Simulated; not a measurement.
# Si2PH7O: geometry optimisation

Program: an electronic-structure code. Level of theory: RKS B3LYP-D4/def2-SVP. These are calculated values, not measurements.

**1. Starting geometry**

11 atoms, charge 0, spin multiplicity 1.

Atoms are counted from 1 here; the program's logs count them from 0.

Bond lengths: O1–Si2 1.689 Å, O1–H5 0.973 Å, Si2–P3 2.278 Å, Si2–H6 1.509 Å, Si2–H7 1.497 Å, P3–Si4 2.281 Å, P3–H8 1.442 Å, Si4–H9 1.506 Å, Si4–H10 1.503 Å, Si4–H11 1.505 Å. Angles: Si2–O1–H5 114.7°, O1–Si2–P3 115.1°, O1–Si2–H6 112.5°, O1–Si2–H7 104.6°, P3–Si2–H6 106.5°, P3–Si2–H7 107.9°, H6–Si2–H7 110.2°, Si2–P3–Si4 95.9°, Si2–P3–H8 94.8°, Si4–P3–H8 94.5°, P3–Si4–H9 114.3°, P3–Si4–H10 107.7°, P3–Si4–H11 108.1°, H9–Si4–H10 109.4°, H9–Si4–H11 108.2°, H10–Si4–H11 109.1°.

As a file:

```xyz
11
charge 0, multiplicity 1
O    -1.21751    0.62198   -1.36980
Si   -0.06303    1.53255   -0.53873
P     0.97166    0.44792    1.17714
Si    0.58318   -1.65838    0.39380
H    -1.95626    0.30293   -0.82210
H    -0.63730    2.80178    0.04152
H     0.97439    1.85775   -1.56837
H    -0.18170    0.46140    2.04297
H    -0.87337   -1.98657    0.19484
H     1.31078   -1.79994   -0.91327
H     1.15449   -2.63853    1.38270
```

**2. Relaxation**

Contents of input.yaml:

```yaml
crystal:
  periodic: [false, false, false]
  atoms:
    - { symbol: O, position_ang: [-1.217514, 0.621976, -1.369802] }
    - { symbol: Si, position_ang: [-0.063034, 1.532552, -0.538727] }
    - { symbol: P, position_ang: [0.971657, 0.447924, 1.177137] }
    - { symbol: Si, position_ang: [0.583178, -1.658379, 0.393804] }
    - { symbol: H, position_ang: [-1.95626, 0.30293, -0.822095] }
    - { symbol: H, position_ang: [-0.637303, 2.801776, 0.041515] }
    - { symbol: H, position_ang: [0.974388, 1.857754, -1.568372] }
    - { symbol: H, position_ang: [-0.181704, 0.461401, 2.042968] }
    - { symbol: H, position_ang: [-0.873373, -1.986571, 0.194841] }
    - { symbol: H, position_ang: [1.310777, -1.799935, -0.913267] }
    - { symbol: H, position_ang: [1.154487, -2.638529, 1.3827] }
basis:
  gaussian: { orbitals: def2-SVP }
hamiltonian:
  xc: { name: B3LYP }
  dispersion: d4
output:
  forces: true
relax:
  f_tol: 0.003
  max_steps: 120
```

Launch:

```console
dft run input.yaml --threads 1 --pin off --max-ram 2560MiB --backend cpu --events-out ev --progress --plain --runs-dir out
```

Q: Estimate wall time and peak memory on 1 thread of Intel Xeon Platinum 8375C at 2.90GHz (Ice Lake), shared host.

About 32 s, with a peak of 0.24 GiB.
